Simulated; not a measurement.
# HfI3: candidate structures, part 4 of 4

2 trial structures of HfI3 are relaxed, then compared.

DFT PBE, scalar-relativistic, plane waves, PAW. The steps go on from the part before.

## (8) Full relaxation (candidate B)

File input.yaml:

```yaml
crystal:
  lattice:
    - [6.2828506351, 0.0, 0.0]
    - [0.0, 6.2828506351, 0.0]
    - [0.0, 0.0, 6.2828506351]
  atoms:
    - { symbol: Hf, position: [0.0, 0.0, 0.0] }
    - { symbol: Hf, position: [0.5, 0.5, 0.5] }
    - { symbol: I, position: [0.0, 0.5, 0.25] }
    - { symbol: I, position: [0.0, 0.5, 0.75] }
    - { symbol: I, position: [0.25, 0.0, 0.5] }
    - { symbol: I, position: [0.75, 0.0, 0.5] }
    - { symbol: I, position: [0.5, 0.75, 0.0] }
    - { symbol: I, position: [0.5, 0.25, 0.0] }
basis:
  ecutwfc: 420
kpoints:
  mp_grid: { grid: [6, 6, 6] }
hamiltonian:
  xc: pbe
scf:
  occupations: { method: gaussian, width: 0.1 }
output:
  forces: true
  stress: true
  eigenvalues: true
relax:
  adjacent_minimum: "off"
  f_tol: 0.01
  max_steps: 80
  cell: { stress_tol: 0.05 }
```

Run with:

```
$ dft run input.yaml --threads 1 --pin off --max-ram 2560MiB --backend cpu --events-out ev --progress --plain --runs-dir out
```

Standard output, cut to the lines that bear on the results:

```text
Warning: RAYON_NUM_THREADS=1 ignored (pool sized by the plan → 1); use --threads N
[...]
Pseudopotentials: kind: paw
Pseudopotential: Hf, paw, valence charge 26, recommended cutoff 420 eV (normal), Hf.paw
Pseudopotential: I, paw, valence charge 17, recommended cutoff 420 eV (normal), I.paw
Functional definition: PBE
[...]
Crystal: 8 atoms, lattice volume = 248.011 Å³
[...]
  cell:  # Å, volume = 248.0106 Å³
    - [6.2828506351, 0.0, 0.0]
    - [0.0, 6.2828506351, 0.0]
    - [0.0, 0.0, 6.2828506351]
  atoms:
    - { symbol: Hf, position: [0.0, 0.0, 0.0] }
    - { symbol: Hf, position: [0.5, 0.5, 0.5] }
    - { symbol: I, position: [0.0, 0.5, 0.25] }
    - { symbol: I, position: [0.0, 0.5, 0.75] }
    - { symbol: I, position: [0.25, 0.0, 0.5] }
    - { symbol: I, position: [0.75, 0.0, 0.5] }
    - { symbol: I, position: [0.5, 0.75, 0.0] }
    - { symbol: I, position: [0.5, 0.25, 0.0] }
```

Run time: 59 s. Hardware: 1 thread of Intel Xeon Platinum 8259CL at 2.50GHz (Skylake/Cascade Lake), shared host; peak memory 0.76 GiB.

The steps of the relaxation:

```
step  energy from step 1 (eV/cell)  largest force component (eV/Å)  pressure (GPa)  volume (Å³)
   1                        0.0000                          0.0000            0.00       248.01
   2                        0.0000                          0.0000            0.00       248.01
```

Step 1 is the start. Step 2 repeats the geometry before it on a plane-wave basis chosen anew for that cell, so its energy need not be comparable with the rows above.

|  | before | after | change |
| --- | --- | --- | --- |
| a (Å) | 6.283 | 6.283 | 0.0 % |
| b (Å) | 6.283 | 6.283 | 0.0 % |
| c (Å) | 6.283 | 6.283 | 0.0 % |
| volume (Å³/atom) | 31.00 | 31.00 | 0.0 % |
| shortest distance (Å) | 3.141 | 3.141 | 0.0 % |
| space group (0.01 Å) | Pm-3n | Pm-3n | same |

Forces and stress were held to the start's 48 operations: a distortion of lower symmetry was not tested.

## (9) Changing settings: xc_grid 1

Edit input.yaml of step 8 so:

```diff
@@ -16,2 +16,3 @@
   ecutwfc: 420
+  xc_grid: 1
 kpoints:
@@ -24,8 +25,3 @@
   forces: true
+  eigenvalues: true
   stress: true
-  eigenvalues: true
-relax:
-  adjacent_minimum: "off"
-  f_tol: 0.01
-  max_steps: 80
-  cell: { stress_tol: 0.05 }
```

Run with:

```
$ dft run input.yaml --threads 1 --pin off --max-ram 2560MiB --backend cpu --events-out ev --progress --plain --runs-dir out
```

Standard output, cut to the lines that bear on the results:

```text
Warning: RAYON_NUM_THREADS=1 ignored (pool sized by the plan → 1); use --threads N
[...]
[... 4 set-up lines as earlier in the session ...]
[...]
Crystal: 8 atoms, lattice volume = 248.011 Å³
Basis set: ecut = 420 eV, 4945 PW (Γ)
[...]
  atom   5  I     -0.00000000    -0.00000000     0.00000000
  atom   6  I     -0.00000000     0.00000000     0.00000000
  atom   7  I      0.00000000     0.00000000     0.00000000
  atom   8  I     -0.00000000    -0.00000000     0.00000000
[...]
--- Stress (GPa, compression-positive) ---
       -0.002852       0.000000       0.000000
       -0.000000      -0.002852       0.000000
        0.000000       0.000000      -0.002852
  P = ⅓ Tr σ = -0.0029 GPa (-0.029 kbar)
--- Band table (eV; the first three rows and the last of 20) ---
[...]
```

It took 24 s on 1 thread of Intel Xeon Platinum 8259CL at 2.50GHz (Skylake/Cascade Lake), shared host; peak memory 0.73 GiB.

```
    run     ending  energy change  pressure (GPa)  gap (eV)  force (eV/Å)  cycles  time
 step 8  converged              0             0.0      0.00          0.00       -  59 s
variant  converged   0.0 meV/atom             0.0      0.00          0.00       8  24 s
```

Changing the numerical grids leaves the energy as it was (0.0 meV/atom).

## (10) Ranking

This closing draws on all 4 parts.

Formation energies count from the elements, computed with the same settings in runs not shown here.

| candidate | start | space group at the end | atoms | volume (Å³/atom) | energy above the lowest (meV/atom) | gap on the mesh (eV) | formation energy (eV/atom) |
| --- | --- | --- | --- | --- | --- | --- | --- |
| A | ReO3 type (Pm-3m, No. 221) | Pm-3m | 4 | 46.73 | 0.0 | 0.00 | -0.565 |
| B | A15 type (Pm-3n, No. 223) | Pm-3n | 8 | 31.00 | 1003.4 | 0.00 | +0.439 |

What this shows: A (Pm-3m) is lowest, 1003 meV/atom under B. Other structures, not tried here, may lie lower. With -0.56 eV/atom the lowest lies under the elements, which doesn't yet make it stable against other compounds of them. The runs treat Hf, I without spin-orbit coupling. Spin polarisation is off in the runs that give these values; a magnetic solution could lie lower.
